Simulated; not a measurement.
Run this with the program, Python API and show what comes out.

The script, `ch5mgno_bde.py`:
```python
# -*- coding: utf-8 -*-
"""Cost of removing each kind of hydrogen from CH5MgNO, fragments frozen."""

import dft as az


def energy_of(molecule, charge=0, unpaired=0):
    calc = molecule.calculation().basis(gaussian="def2-SVP").functional("r2scan", dispersion="d3bj")
    if charge:
        calc = calc.charge(charge)
    if unpaired:
        calc = calc.spin("collinear", total=unpaired)
    report = calc.run(threads=1).report
    if report["published_state_doubts"]:
        print("  doubts:", report["published_state_doubts"])
    return report["free_energy_ev"]

def without(molecule, index):
    rest = az.Crystal.molecule()
    for i, site in enumerate(molecule.cartesian_sites):
        if i != index:
            rest = rest.atom(site.symbol, site.position_ang)
    return rest

geometry = (
    az.Crystal.molecule()
    .atom("C", [0.7851, 1.2939, -1.0794])
    .atom("O", [1.5084, 0.249, -0.6918])
    .atom("Mg", [0.2458, -0.8605, 0.4107])
    .atom("N", [-0.9315, -2.0084, 1.5808])
    .atom("H", [1.35, 2.0094, -1.7393])
    .atom("H", [0.3796, 1.9045, -0.1975])
    .atom("H", [-0.1078, 0.9792, -1.6713])
    .atom("H", [-1.7909, -2.2284, 0.9771])
    .atom("H", [-1.3501, -1.385, 2.3937])
)

whole = energy_of(geometry, 0)
hydrogen = energy_of(az.Crystal.molecule().atom("H", (0, 0, 0)), 0, 1)
print(f"E(molecule) = {whole:.5f} eV, E(H) = {hydrogen:.5f} eV")
for index in [6, 8]:
    radical = energy_of(without(geometry, index), 0, 1)
    print(f"H{index}: homolysis {96.485332 * (radical + hydrogen - whole):.1f} kJ/mol")
    anion = energy_of(without(geometry, index), -1)
    print(f"H{index}: loss of a proton {96.485332 * (anion - whole):.1f} kJ/mol")
```

```console
$ python ch5mgno_bde.py
DeckWarning: the engine holds no damping parameters fitted to this dispersion correction and functional, so the run takes those fitted to r2scan beside the three-body term, which d3bj leaves out (hamiltonian.dispersion, under Limitations)
E(molecule) = -10091.40120 eV, E(H) = -13.58417 eV
H6: homolysis 379.3 kJ/mol
H6: loss of a proton 1734.8 kJ/mol
H8: homolysis 451.6 kJ/mol
H8: loss of a proton 1659.0 kJ/mol
```
(Warnings from the package without file and line.)

Total energies depend on the basis set; only differences at equal settings carry meaning. The geometry is a force-field or estimated start, not a minimum of this method, and the basis set is short of its limit. All parts are taken at fixed geometry, without zero-point energy. Anions want diffuse functions, which this basis lacks. A dispersion term here runs with damping parameters fitted for another variant or functional. It ran for 39 s on 1 thread of Arm Neoverse V1, with other jobs on the host, peak memory 0.28 GiB.

(A comment or docstring line of the script was reworded after the run, the code is as it ran; lines on the test bed's own set-up are left out of the output.)
